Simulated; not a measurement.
# NaTa4F: from a guess to a relaxed structure, part 2 of 3

Aim: relax a trial structure of NaTa4F and see where it ends.

DFT PBE, scalar-relativistic, plane waves, PAW. Earlier steps stand in the parts before.

### 4 Rough relaxation on the coarse mesh

The input, input.yaml:

```yaml
crystal:
  lattice:
    - [4.84681497, 0.0, 0.0]
    - [0.0, 4.84681497, 0.0]
    - [0.0, 0.0, 4.84681497]
  atoms:
    - { symbol: Na, position: [0.5, 0.5, 0.5] }
    - { symbol: Ta, position: [0.18986234, 0.18986234, 0.18986234] }
    - { symbol: Ta, position: [0.81013766, 0.81013766, 0.18986234] }
    - { symbol: Ta, position: [0.81013766, 0.18986234, 0.81013766] }
    - { symbol: Ta, position: [0.18986234, 0.81013766, 0.81013766] }
    - { symbol: F, position: [0.0, 0.0, 0.0] }
basis:
  ecutwfc: 420
kpoints:
  mp_grid: { grid: [4, 4, 4] }
hamiltonian:
  xc: pbe
scf:
  occupations: { method: gaussian, width: 0.1 }
  lower_state_search: "off"
output:
  forces: true
  stress: true
  eigenvalues: true
relax:
  adjacent_minimum: "off"
  f_tol: 0.04
  max_steps: 70
  cell: { stress_tol: 0.4 }
```

Command:

```bash
$ dft run input.yaml --threads 1 --pin off --max-ram 2560MiB --backend cpu --events-out ev --progress --plain --runs-dir out
```

The log of the run:

```text
Warning: RAYON_NUM_THREADS=1 ignored (pool sized by the plan → 1); use --threads N
Engine: dft, aarch64-unknown-linux-gnu
[... 5 set-up lines as earlier in the session ...]
  parameter kappa = 0.804
  parameter beta = 0.06672455060314922
  exchange = pbe_x(kappa = kappa, mu = beta*pi^2/3)
  correlation = pbe_c(beta = beta)
Crystal: 6 atoms, lattice volume = 113.860 Å³
Basis set: ecut = 420 eV, 2205 PW (Γ), exchange–correlation on 72×72×72 points (8 copies of the dense FFT grid, shifted against one another)
Bands: 41, of which v1, the nominal top of the filled ones, is band 34 counted from 1 (33 counted from 0)
[... 1 set-up line as earlier in the session ...]
Space group: P-43m (ITA 215), of the structure as read, at distance tolerance 4.8e-5 Å
k-points: 10 of 64 (time reversal used)
Non-local potential: Na, projectors of the file, l = 0: 3, l = 1: 2, l = 2: 1
Non-local potential: Ta, projectors of the file, l = 0: 3, l = 1: 2, l = 2: 2, l = 3: 1
Non-local potential: F, projectors of the file, l = 0: 2, l = 1: 2, l = 2: 1
PAW form: soft (Blöchl's): semilocal exchange-correlation on the pseudo side does not see the compensation charge
PAW one-centre angular grid: Na, 110 points (default); XC on 64 Gauss nodes
PAW one-centre angular grid: Ta, 590 points (default); XC on 64 Gauss nodes
PAW one-centre angular grid: F, 110 points (default); XC on 64 Gauss nodes
Initial density: superposition of atomic densities (neutral atoms: chi_scale 0, normalization atom), corrected by the library's trained network
Initial wavefunctions: pseudopotential atomic-orbital guess
Functional: x = pbe(κ = 0.804, μ = 0.2195149727645171), c = pbe(β = 0.06672455060314922)
SCF iter   1: F=—  HF=-41998.155206 eV  |F-HF|=—  |Δ(HF+E_count)|=         —  Δρ=4.85e-2  dr2=8.25e0  ethr=1.77e-3  ⟨swp⟩=6.1  Hψ=1725  notcnv=0
preconditioner: auto → Kerker (q_TF=auto, 2.504 Å⁻¹)  [metal: Δε(μ)=0.058 eV  Ē_g=7.383 eV  σ=0.100 eV  W_gap=0.30  n_scr=26 (ndim 8)  ℏωp=17.7 eV  f_vac=0.000  D(μ)=7.81/eV (n_scr^D=80)]
SCF iter   2: F=—  HF=-41996.819996 eV  |F-HF|=—  |Δ(HF+E_count)|=    1.34e0  Δρ=2.63e-2  dr2=2.71e0  ethr=1.77e-3  ⟨swp⟩=3.0  Hψ=686  notcnv=0  defer=16
SCF iter   3: F=—  HF=-41996.172339 eV  |F-HF|=—  |Δ(HF+E_count)|=   6.48e-1  Δρ=4.58e-3  dr2=7.93e-2  ethr=1.77e-3  ⟨swp⟩=3.2  Hψ=700  notcnv=0  defer=16
SCF iter   4: F=—  HF=-41996.151486 eV  |F-HF|=—  |Δ(HF+E_count)|=   2.09e-2  Δρ=2.03e-3  dr2=6.85e-3  ethr=1.17e-4  ⟨swp⟩=2.0  Hψ=619  notcnv=0  defer=16
SCF iter   5: F=—  HF=-41996.148976 eV  |F-HF|=—  |Δ(HF+E_count)|=   2.51e-3  Δρ=9.04e-4  dr2=1.10e-3  ethr=1.01e-5  ⟨swp⟩=2.0  Hψ=667  notcnv=0  defer=16
SCF iter   6: F=—  HF=-41996.148454 eV  |F-HF|=—  |Δ(HF+E_count)|=   5.22e-4  Δρ=2.51e-4  dr2=6.34e-5  ethr=1.62e-6  ⟨swp⟩=2.0  Hψ=694  notcnv=0  defer=16
SCF iter   7: F=—  HF=-41996.148376 eV  |F-HF|=—  |Δ(HF+E_count)|=   7.83e-5  Δρ=1.02e-4  dr2=6.73e-6  ethr=9.32e-8  ⟨swp⟩=2.0  Hψ=680  notcnv=0  defer=16
SCF iter   8: F=—  HF=-41996.148374 eV  |F-HF|=—  |Δ(HF+E_count)|=   1.26e-6  Δρ=3.62e-5  dr2=9.67e-7  ethr=9.90e-9  ⟨swp⟩=2.0  Hψ=678  notcnv=0  defer=16
SCF iter   9: F=-41996.148374 eV  HF=-41996.148374 eV  |F-HF|=1.30e-8  |Δ(HF+E_count)|=   1.53e-7  Δρ=6.97e-6  dr2=5.37e-8  ethr=1.47e-10  ⟨swp⟩=11.1  Hψ=2220  notcnv=0
SCF 1 converged in 9 iterations: F = -41996.148374 eV  dr2 = 5.37e-8
relax step   1: F+E_penalty+E_count = -41996.14837427 eV  Δ(F+E_penalty+E_count) = +0.000e0 eV  max|allowed force component| = 1.431e1 eV/Å  Δτ_max = 0.0000 Å  P = +69.743 GPa  Ω = 113.860 Å³  (9 SCF iters, dr2 threshold 1.00e-7 eV, accepted)
Crystal: 6 atoms, lattice volume = 119.396 Å³
Basis set: ecut = 420 eV, 2325 PW (Γ), exchange–correlation on 72×72×72 points (8 copies of the dense FFT grid, shifted against one another)
Initial density: handed on by an earlier stage of this run
Initial wavefunctions: those handed on with the density
SCF iter   1: F=—  HF=-42008.934629 eV  |F-HF|=—  |Δ(HF+E_count)|=         —  Δρ=5.60e-2  dr2=6.18e0  ethr=3.10e-3  ⟨swp⟩=9.9  Hψ=1939  notcnv=0
preconditioner: auto → Kerker (q_TF=auto, 2.484 Å⁻¹)  [metal: Δε(μ)=0.080 eV  Ē_g=5.596 eV  σ=0.100 eV  W_gap=0.42  n_scr=26 (ndim 8)  ℏωp=17.3 eV  f_vac=0.000  D(μ)=9.08/eV (n_scr^D=92)]
SCF iter   2: F=—  HF=-42007.991273 eV  |F-HF|=—  |Δ(HF+E_count)|=   9.43e-1  Δρ=2.24e-2  dr2=1.93e0  ethr=3.10e-3  ⟨swp⟩=3.0  Hψ=751  notcnv=0  defer=12
SCF iter   3: F=—  HF=-42007.577480 eV  |F-HF|=—  |Δ(HF+E_count)|=   4.14e-1  Δρ=7.46e-3  dr2=2.40e-1  ethr=2.83e-3  ⟨swp⟩=2.7  Hψ=575  notcnv=0  defer=12
SCF iter   4: F=—  HF=-42007.520338 eV  |F-HF|=—  |Δ(HF+E_count)|=   5.71e-2  Δρ=2.34e-3  dr2=7.11e-3  ethr=3.52e-4  ⟨swp⟩=2.7  Hψ=625  notcnv=0  defer=10
SCF iter   5: F=—  HF=-42007.519087 eV  |F-HF|=—  |Δ(HF+E_count)|=   1.25e-3  Δρ=4.88e-4  dr2=4.47e-4  ethr=1.05e-5  ⟨swp⟩=2.1  Hψ=552  notcnv=0  defer=10
SCF iter   6: F=—  HF=-42007.518873 eV  |F-HF|=—  |Δ(HF+E_count)|=   2.14e-4  Δρ=1.20e-4  dr2=2.43e-5  ethr=6.57e-7  ⟨swp⟩=2.1  Hψ=524  notcnv=0  defer=10
SCF iter   7: F=-42007.518866 eV  HF=-42007.518866 eV  |F-HF|=1.05e-7  |Δ(HF+E_count)|=   6.60e-6  Δρ=2.36e-5  dr2=5.62e-7  ethr=8.82e-10  ⟨swp⟩=10.6  Hψ=2234  notcnv=0
SCF 2 converged in 7 iterations: F = -42007.518866 eV  dr2 = 5.62e-7
relax step   2: F+E_penalty+E_count = -42007.51886610 eV  Δ(F+E_penalty+E_count) = -1.137e1 eV  max|allowed force component| = 2.565e0 eV/Å  Δτ_max = 0.1958 Å  P = +11.985 GPa  Ω = 119.396 Å³  energy of the carried Pulay correction = -4.326e-3 eV  (7 SCF iters, dr2 threshold 6.00e-7 eV, accepted)
Crystal: 6 atoms, lattice volume = 120.136 Å³
iter 1 solved again at ethr=2.66e-4 eV; its pass at ethr=3.10e-3 eV (dr2=1.81e-1 eV) is discarded
SCF iter   1: F=—  HF=-42008.212460 eV  |F-HF|=—  |Δ(HF+E_count)|=         —  Δρ=9.30e-3  dr2=1.82e-1  ethr=2.66e-4  ⟨swp⟩=1.0  Hψ=1782  notcnv=0
preconditioner: auto → Kerker (q_TF=auto, 2.481 Å⁻¹)  [metal: Δε(μ)=0.104 eV  Ē_g=5.701 eV  σ=0.100 eV  W_gap=0.50  n_scr=26 (ndim 8)  ℏωp=17.3 eV  f_vac=0.000  D(μ)=7.22/eV (n_scr^D=80)]
SCF iter   2: F=—  HF=-42008.186633 eV  |F-HF|=—  |Δ(HF+E_count)|=   2.58e-2  Δρ=4.52e-3  dr2=6.94e-2  ethr=2.66e-4  ⟨swp⟩=1.8  Hψ=467  notcnv=0
SCF iter   3: F=—  HF=-42008.171185 eV  |F-HF|=—  |Δ(HF+E_count)|=   1.54e-2  Δρ=1.32e-3  dr2=4.48e-3  ethr=1.02e-4  ⟨swp⟩=2.0  Hψ=511  notcnv=0
SCF iter   4: F=—  HF=-42008.170277 eV  |F-HF|=—  |Δ(HF+E_count)|=   9.08e-4  Δρ=5.21e-4  dr2=2.44e-4  ethr=6.58e-6  ⟨swp⟩=2.0  Hψ=584  notcnv=0
SCF iter   5: F=—  HF=-42008.170102 eV  |F-HF|=—  |Δ(HF+E_count)|=   1.75e-4  Δρ=8.91e-5  dr2=1.63e-5  ethr=3.59e-7  ⟨swp⟩=2.0  Hψ=523  notcnv=0
SCF iter   6: F=—  HF=-42008.170099 eV  |F-HF|=—  |Δ(HF+E_count)|=   3.44e-6  Δρ=2.11e-5  dr2=8.88e-7  ethr=2.39e-8  ⟨swp⟩=2.0  Hψ=538  notcnv=0
SCF iter   7: F=-42008.170099 eV  HF=-42008.170099 eV  |F-HF|=7.40e-9  |Δ(HF+E_count)|=   1.95e-7  Δρ=5.01e-6  dr2=1.89e-8  ethr=8.82e-10  ⟨swp⟩=7.3  Hψ=1626  notcnv=0
SCF 3 converged in 7 iterations: F = -42008.170099 eV  dr2 = 1.89e-8
relax step   3: F+E_penalty+E_count = -42008.17009857 eV  Δ(F+E_penalty+E_count) = -6.512e-1 eV  max|allowed force component| = 1.299e0 eV/Å  Δτ_max = 0.0456 Å  P = +5.962 GPa  Ω = 120.136 Å³  energy of the carried Pulay correction = -4.889e-3 eV  (7 SCF iters, dr2 threshold 6.00e-7 eV, accepted)
Crystal: 6 atoms, lattice volume = 120.586 Å³
Basis set: ecut = 420 eV, 2373 PW (Γ), exchange–correlation on 72×72×72 points (8 copies of the dense FFT grid, shifted against one another)
iter 1 solved again at ethr=2.66e-4 eV; its pass at ethr=3.10e-3 eV (dr2=1.81e-1 eV) is discarded
SCF iter   1: F=—  HF=-42008.490270 eV  |F-HF|=—  |Δ(HF+E_count)|=         —  Δρ=8.97e-3  dr2=1.83e-1  ethr=2.66e-4  ⟨swp⟩=1.0  Hψ=1752  notcnv=0
preconditioner: auto → Kerker (q_TF=auto, 2.480 Å⁻¹)  [metal: Δε(μ)=0.022 eV  Ē_g=5.446 eV  σ=0.100 eV  W_gap=0.12  n_scr=26 (ndim 8)  ℏωp=17.2 eV  f_vac=0.000  D(μ)=8.04/eV (n_scr^D=80)]
SCF iter   2: F=—  HF=-42008.465173 eV  |F-HF|=—  |Δ(HF+E_count)|=   2.51e-2  Δρ=4.70e-3  dr2=7.57e-2  ethr=2.66e-4  ⟨swp⟩=1.1  Hψ=411  notcnv=0
SCF iter   3: F=—  HF=-42008.448040 eV  |F-HF|=—  |Δ(HF+E_count)|=   1.71e-2  Δρ=1.16e-3  dr2=3.01e-3  ethr=1.11e-4  ⟨swp⟩=2.0  Hψ=524  notcnv=0
SCF iter   4: F=—  HF=-42008.447533 eV  |F-HF|=—  |Δ(HF+E_count)|=   5.06e-4  Δρ=5.66e-4  dr2=2.46e-4  ethr=4.42e-6  ⟨swp⟩=2.0  Hψ=569  notcnv=0
SCF iter   5: F=—  HF=-42008.447426 eV  |F-HF|=—  |Δ(HF+E_count)|=   1.08e-4  Δρ=9.12e-5  dr2=1.55e-5  ethr=3.61e-7  ⟨swp⟩=2.1  Hψ=564  notcnv=0
SCF iter   6: F=—  HF=-42008.447424 eV  |F-HF|=—  |Δ(HF+E_count)|=   2.32e-6  Δρ=1.87e-5  dr2=7.55e-7  ethr=2.28e-8  ⟨swp⟩=2.0  Hψ=552  notcnv=0
SCF iter   7: F=-42008.447423 eV  HF=-42008.447423 eV  |F-HF|=5.17e-9  |Δ(HF+E_count)|=   1.16e-7  Δρ=3.19e-6  dr2=1.36e-8  ethr=8.82e-10  ⟨swp⟩=7.3  Hψ=1593  notcnv=0
SCF 4 converged in 7 iterations: F = -42008.447423 eV  dr2 = 1.36e-8
relax step   4: F+E_penalty+E_count = -42008.44742344 eV  Δ(F+E_penalty+E_count) = -2.773e-1 eV  max|allowed force component| = 3.211e-1 eV/Å  Δτ_max = 0.0482 Å  P = +1.607 GPa  Ω = 120.586 Å³  energy of the carried Pulay correction = -5.230e-3 eV  (7 SCF iters, dr2 threshold 6.00e-7 eV, accepted)
Crystal: 6 atoms, lattice volume = 121.067 Å³
iter 1 solved again at ethr=1.77e-5 eV; its pass at ethr=3.10e-3 eV (dr2=1.20e-2 eV) is discarded
SCF iter   1: F=—  HF=-42008.472087 eV  |F-HF|=—  |Δ(HF+E_count)|=         —  Δρ=2.40e-3  dr2=1.23e-2  ethr=1.77e-5  ⟨swp⟩=2.0  Hψ=1596  notcnv=0
preconditioner: auto → Kerker (q_TF=auto, 2.478 Å⁻¹)  [metal: Δε(μ)=0.067 eV  Ē_g=5.416 eV  σ=0.100 eV  W_gap=0.35  n_scr=26 (ndim 8)  ℏωp=17.2 eV  f_vac=0.000  D(μ)=8.35/eV (n_scr^D=80)]
SCF iter   2: F=—  HF=-42008.470531 eV  |F-HF|=—  |Δ(HF+E_count)|=   1.56e-3  Δρ=1.34e-3  dr2=5.45e-3  ethr=1.77e-5  ⟨swp⟩=1.0  Hψ=410  notcnv=0
SCF iter   3: F=—  HF=-42008.469312 eV  |F-HF|=—  |Δ(HF+E_count)|=   1.22e-3  Δρ=2.60e-4  dr2=1.23e-4  ethr=8.02e-6  ⟨swp⟩=2.0  Hψ=509  notcnv=0
SCF iter   4: F=—  HF=-42008.469211 eV  |F-HF|=—  |Δ(HF+E_count)|=   1.01e-4  Δρ=1.48e-4  dr2=1.67e-5  ethr=1.81e-7  ⟨swp⟩=2.0  Hψ=578  notcnv=0
SCF iter   5: F=—  HF=-42008.469207 eV  |F-HF|=—  |Δ(HF+E_count)|=   3.48e-6  Δρ=2.71e-5  dr2=1.27e-6  ethr=2.46e-8  ⟨swp⟩=2.0  Hψ=499  notcnv=0
SCF iter   6: F=-42008.469207 eV  HF=-42008.469207 eV  |F-HF|=3.24e-8  |Δ(HF+E_count)|=   1.63e-7  Δρ=5.63e-6  dr2=6.18e-8  ethr=8.82e-10  ⟨swp⟩=7.5  Hψ=1613  notcnv=0
SCF 5 converged in 6 iterations: F = -42008.469207 eV  dr2 = 6.18e-8
relax step   5: F+E_penalty+E_count = -42008.46920729 eV  Δ(F+E_penalty+E_count) = -2.178e-2 eV  max|allowed force component| = 5.767e-2 eV/Å  Δτ_max = 0.0146 Å  P = +0.271 GPa  Ω = 121.067 Å³  energy of the carried Pulay correction = -5.592e-3 eV  (6 SCF iters, dr2 threshold 6.00e-7 eV, accepted)
Crystal: 6 atoms, lattice volume = 121.166 Å³
iter 1 solved again at ethr=9.99e-7 eV; its pass at ethr=3.10e-3 eV (dr2=6.79e-4 eV) is discarded
SCF iter   1: F=—  HF=-42008.470168 eV  |F-HF|=—  |Δ(HF+E_count)|=         —  Δρ=5.64e-4  dr2=6.96e-4  ethr=9.99e-7  ⟨swp⟩=1.9  Hψ=1582  notcnv=0
preconditioner: auto → Kerker (q_TF=auto, 2.478 Å⁻¹)  [metal: Δε(μ)=0.066 eV  Ē_g=5.405 eV  σ=0.100 eV  W_gap=0.34  n_scr=26 (ndim 8)  ℏωp=17.2 eV  f_vac=0.000  D(μ)=8.40/eV (n_scr^D=80)]
SCF iter   2: F=—  HF=-42008.470077 eV  |F-HF|=—  |Δ(HF+E_count)|=   9.12e-5  Δρ=3.19e-4  dr2=3.10e-4  ethr=9.99e-7  ⟨swp⟩=1.0  Hψ=410  notcnv=0
SCF iter   3: F=—  HF=-42008.470004 eV  |F-HF|=—  |Δ(HF+E_count)|=   7.32e-5  Δρ=6.07e-5  dr2=6.28e-6  ethr=4.56e-7  ⟨swp⟩=2.0  Hψ=509  notcnv=0
SCF iter   4: F=—  HF=-42008.469915 eV  |F-HF|=—  |Δ(HF+E_count)|=   8.81e-5  Δρ=3.47e-5  dr2=8.82e-7  ethr=9.23e-9  ⟨swp⟩=2.0  Hψ=583  notcnv=0
iter 5 did not close the SCF: its close was put off for the readings that it lacked (scf_convergence_deferred on its scf_iter line)
SCF iter   5: F=-42008.469915 eV  HF=-42008.469915 eV  |F-HF|=3.92e-8  |Δ(HF+E_count)|=   1.90e-7  Δρ=6.45e-6  dr2=7.13e-8  ethr=1.30e-9  ⟨swp⟩=2.0  Hψ=488  notcnv=0
SCF iter   6: F=-42008.469915 eV  HF=-42008.469915 eV  |F-HF|=1.90e-9  |Δ(HF+E_count)|=   8.94e-9  Δρ=1.33e-6  dr2=3.54e-9  ethr=1.05e-10  ⟨swp⟩=2.9  Hψ=1443  notcnv=0
SCF 6 converged in 6 iterations: F = -42008.469915 eV  dr2 = 3.54e-9
relax step   6: F+E_penalty+E_count = -42008.46991527 eV  Δ(F+E_penalty+E_count) = -7.080e-4 eV  max|allowed force component| = 4.282e-4 eV/Å  Δτ_max = 0.0035 Å  P = -0.010 GPa  Ω = 121.166 Å³  energy of the carried Pulay correction = -5.666e-3 eV  (6 SCF iters, dr2 threshold 2.08e-7 eV, accepted)
Initial wavefunctions: pseudopotential atomic-orbital guess (no wavefunctions were taken with the density)
iter 1 solved again at ethr=3.69e-8 eV; its pass at ethr=3.10e-3 eV (dr2=2.51e-5 eV) is discarded
SCF iter   1: F=—  HF=-42008.476774 eV  |F-HF|=—  |Δ(HF+E_count)|=         —  Δρ=5.15e-4  dr2=2.14e-5  ethr=3.69e-8  ⟨swp⟩=4.2  Hψ=2891  notcnv=0
preconditioner: auto → Kerker (q_TF=auto, 2.478 Å⁻¹)  [metal: Δε(μ)=0.064 eV  Ē_g=5.407 eV  σ=0.100 eV  W_gap=0.33  n_scr=26 (ndim 8)  ℏωp=17.2 eV  f_vac=0.000  D(μ)=8.41/eV (n_scr^D=80)]
SCF iter   2: F=—  HF=-42008.477232 eV  |F-HF|=—  |Δ(HF+E_count)|=   4.58e-4  Δρ=2.49e-4  dr2=4.30e-6  ethr=3.15e-8  ⟨swp⟩=2.0  Hψ=480  notcnv=0
SCF iter   3: F=—  HF=-42008.477396 eV  |F-HF|=—  |Δ(HF+E_count)|=   1.64e-4  Δρ=6.05e-5  dr2=4.02e-7  ethr=6.32e-9  ⟨swp⟩=2.0  Hψ=444  notcnv=0
SCF iter   4: F=—  HF=-42008.477406 eV  |F-HF|=—  |Δ(HF+E_count)|=   9.73e-6  Δρ=3.82e-6  dr2=1.16e-8  ethr=5.91e-10  ⟨swp⟩=2.0  Hψ=473  notcnv=0
iter 5 did not close the SCF: its close was put off for the readings that it lacked (scf_convergence_deferred on its scf_iter line)
SCF iter   5: F=-42008.477406 eV  HF=-42008.477406 eV  |F-HF|=8.73e-11  |Δ(HF+E_count)|=   3.30e-8  Δρ=6.31e-7  dr2=2.53e-10  ethr=1.71e-11  ⟨swp⟩=2.0  Hψ=538  notcnv=0
SCF iter   6: F=-42008.477406 eV  HF=-42008.477406 eV  |F-HF|=2.18e-11  |Δ(HF+E_count)|=  2.04e-10  Δρ=2.32e-7  dr2=2.76e-11  ethr=1.00e-12  ⟨swp⟩=2.8  Hψ=1245  notcnv=0
SCF 7 converged in 6 iterations: F = -42008.477406 eV  dr2 = 2.76e-11
relax step   7: F+E_penalty+E_count = -42008.47740625 eV  Δ(F+E_penalty+E_count) = -7.491e-3 eV  max|allowed force component| = 4.145e-4 eV/Å  Δτ_max = 0.0000 Å  P = +0.099 GPa  Ω = 121.166 Å³  stress off target by 9.93e-2 GPa  SCF on the basis re-selected at this cell (its energy is not comparable with the rows above)  (6 SCF iters)
basis re-selected at this cell: Δ(F+E_penalty+E_count) = -7.491e-3 eV, ΔP = +0.110 GPa vs the last step (what re-selecting the basis moved, of the pressure what is left beyond the Pulay correction that the steps carried, after the strain that the cell walked since its last selection, with what the two solves' SCF thresholds leave and, on support functions, any second-order correction that the steps lacked; it is no measure of the basis error at this ecutwfc). This SCF's stress stands 9.93e-2 GPa from its target on what of the cell is left free (relax.cell.stress_tol is 4.00e-1 GPa) and its largest allowed force component is 4.15e-4 eV/Å (relax.f_tol is 4.00e-2 eV/Å): within both
SCF converged after 6 iterations
Free energy (F): -42008.477406 eV
Harris-Foulkes:  -42008.477406 eV  (|F-HF|=2.18e-11)
Internal energy: -42008.435372 eV  (E = F + TS)
E sigma→0 (E₀):  -42008.456389 eV
Entropy (-TS):   -0.042034 eV (-7.006 meV/atom)
Fermi energy:    12.715294 eV
--- Per-component energies (eV) ---
  E_band       = -986.936093
  E_kinetic    = 1781.470085
  E_local      = -5261.632305  (includes V_loc(G=0)·N_el)
  E_nonlocal   = 245.856760
  E_hartree    = 1877.885546
  E_xc         = -981.823138
  E_vxc        = -954.352205  (∫ρ·V_xc dr)
  E_paw        = -34048.412097  (= ΣΔE_a)
  E_vpaw       = -554.052309  (= ΣTr[D̂ρ^β])
  E_aug_tail   = 0.002566  (compensation charges beyond the density's cutoff)
  E_ewald      = -5621.782789
  E_smearing   = -0.042034  (= −TS)
  E_closure    = 0.000000  (closes the sum)
  Σ components = -42008.477406   (vs F -42008.477406, Δ=0.00e0)
--- Forces (eV/Å), atoms counted from 1 ---
  atom   1  Na    -0.00000000    -0.00000000    -0.00000000
  atom   2  Ta     0.00041452     0.00041452     0.00041452
  atom   3  Ta    -0.00041452    -0.00041452     0.00041452
  atom   4  Ta    -0.00041452     0.00041452    -0.00041452
  atom   5  Ta     0.00041452    -0.00041452    -0.00041452
  atom   6  F      0.00000000    -0.00000000     0.00000000
  max |Σ_I F_I| component: 7.54e-18 eV/Å
--- Stress (GPa, compression-positive) ---
        0.099310       0.000000       0.000000
        0.000000       0.099310      -0.000000
       -0.000000      -0.000000       0.099310
  P = ⅓ Tr σ = 0.0993 GPa (0.993 kbar)
--- Band table (eV; the first three rows and the last of 10) ---
  k-point 0: bands = ["-56.3894", "-56.3649", "-56.3649", "-56.3649", "-41.4301", "-24.3708", "-23.2914", "-23.2914", "-23.2914", "-22.7488", "-22.7488", "-22.6098", "-22.6098", "-22.6098", "-22.6015", "-22.6015", "-22.6015", "-17.5172", "-13.3849", "-13.3849", "-13.3849", "-0.3859", "-0.3859", "-0.3859", "6.4332", "9.9321", "9.9321", "9.9321", "10.1785", "10.1785", "12.2207", "12.8089", "12.8089", "13.3632", "13.3632", "13.3632", "14.2593", "14.2593", "14.7560", "14.7560", "14.7560"]
  k-point 1: bands = ["-56.3877", "-56.3666", "-56.3649", "-56.3649", "-41.4300", "-24.3773", "-23.2910", "-23.2910", "-23.2816", "-22.7363", "-22.7284", "-22.6242", "-22.6228", "-22.6228", "-22.6225", "-22.5897", "-22.5897", "-17.5254", "-13.3841", "-13.3841", "-13.3757", "-0.4037", "-0.3771", "-0.3771", "6.9411", "9.6647", "10.2295", "10.2295", "10.4344", "10.4550", "11.9591", "12.0728", "12.3317", "13.1127", "13.3272", "13.3272", "13.7110", "13.7165", "13.9973", "13.9973", "14.7745"]
  k-point 2: bands = ["-56.3856", "-56.3687", "-56.3649", "-56.3649", "-41.4300", "-24.3837", "-23.2905", "-23.2905", "-23.2718", "-22.7200", "-22.6782", "-22.6767", "-22.6391", "-22.6299", "-22.6299", "-22.5839", "-22.5839", "-17.5336", "-13.3833", "-13.3833", "-13.3665", "-0.4213", "-0.3684", "-0.3684", "8.1581", "8.4565", "10.6528", "10.6528", "10.9194", "10.9885", "11.3317", "11.4757", "11.9753", "12.8876", "12.8876", "12.9895", "13.1565", "13.7303", "13.8489", "13.8489", "14.5807"]
  k-point 9: bands = ["-56.3816", "-56.3675", "-56.3675", "-56.3675", "-41.4301", "-24.3774", "-23.2975", "-23.2975", "-23.2975", "-22.7246", "-22.7246", "-22.7246", "-22.6140", "-22.6140", "-22.5712", "-22.5712", "-22.5712", "-17.5151", "-13.3847", "-13.3847", "-13.3847", "-0.3720", "-0.3720", "-0.3720", "9.2732", "9.2732", "9.2732", "11.1010", "11.5411", "11.5411", "11.7841", "11.7841", "11.7841", "12.6421", "12.6421", "12.6421", "13.2029", "13.2029", "13.2029", "14.3907", "14.9547"]
--- Relaxed structure (6 steps of the walk, 6 accepted, 1 SCFs on fresh bases) ---
  F+E_penalty+E_count = -42008.47740625 eV   max|allowed force component| = 4.145e-4 eV/Å   (the final SCF, on the basis selected at the relaxed cell)
  cell:  # Å, volume = 121.1656 Å³
    - [4.948342294780656, 1.4083362718331666e-33, -2.9651297247088283e-33]
    - [2.435498908839692e-33, 4.948342294780656, -1.0528417110479535e-32]
    - [-2.9651297247088283e-33, -1.065681244010535e-32, 4.948342294780656]
  atoms:
    - { symbol: Na, position: [0.5, 0.5, 0.5] }
    - { symbol: Ta, position: [0.22651167118109874, 0.22651167118109874, 0.22651167118109874] }
    - { symbol: Ta, position: [0.7734883288189012, 0.7734883288189012, 0.22651167118109874] }
    - { symbol: Ta, position: [0.7734883288189012, 0.22651167118109874, 0.7734883288189012] }
    - { symbol: Ta, position: [0.22651167118109874, 0.7734883288189012, 0.7734883288189012] }
    - { symbol: F, position: [2.9825832130895064e-20, -2.8185411363696768e-18, 2.3860665704716845e-19] }
```

It took 29 s on 1 thread of Arm Neoverse V2, shared host; peak memory 0.35 GiB.

Relaxation path:

| step | energy from step 1 (eV/cell) | largest force component (eV/Å) | pressure (GPa) | volume (Å³) |
| --- | --- | --- | --- | --- |
| 1 | 0.0000 | 14.3096 | 69.74 | 113.86 |
| 2 | -11.3705 | 2.5646 | 11.98 | 119.40 |
| 3 | -12.0217 | 1.2986 | 5.96 | 120.14 |
| 4 | -12.2990 | 0.3211 | 1.61 | 120.59 |
| 5 | -12.3208 | 0.0577 | 0.27 | 121.07 |
| 6 | -12.3215 | 0.0004 | -0.01 | 121.17 |
| 7 | -12.3290 | 0.0004 | 0.10 | 121.17 |

Step 1 is the start. Step 7 repeats the geometry before it on a plane-wave basis chosen anew for that cell, so its energy need not be comparable with the rows above.

|  | before | after | change |
| --- | --- | --- | --- |
| a (Å) | 4.847 | 4.948 | +2.1 % |
| b (Å) | 4.847 | 4.948 | +2.1 % |
| c (Å) | 4.847 | 4.948 | +2.1 % |
| volume (Å³/atom) | 18.98 | 20.19 | +6.4 % |
| shortest distance (Å) | 1.594 | 1.941 | +21.8 % |
| space group (0.01 Å) | P-43m | P-43m | same |

Forces and stress were held to the start's 24 operations: a distortion of lower symmetry was not tested.

(Part 2 of 3 ends here.)
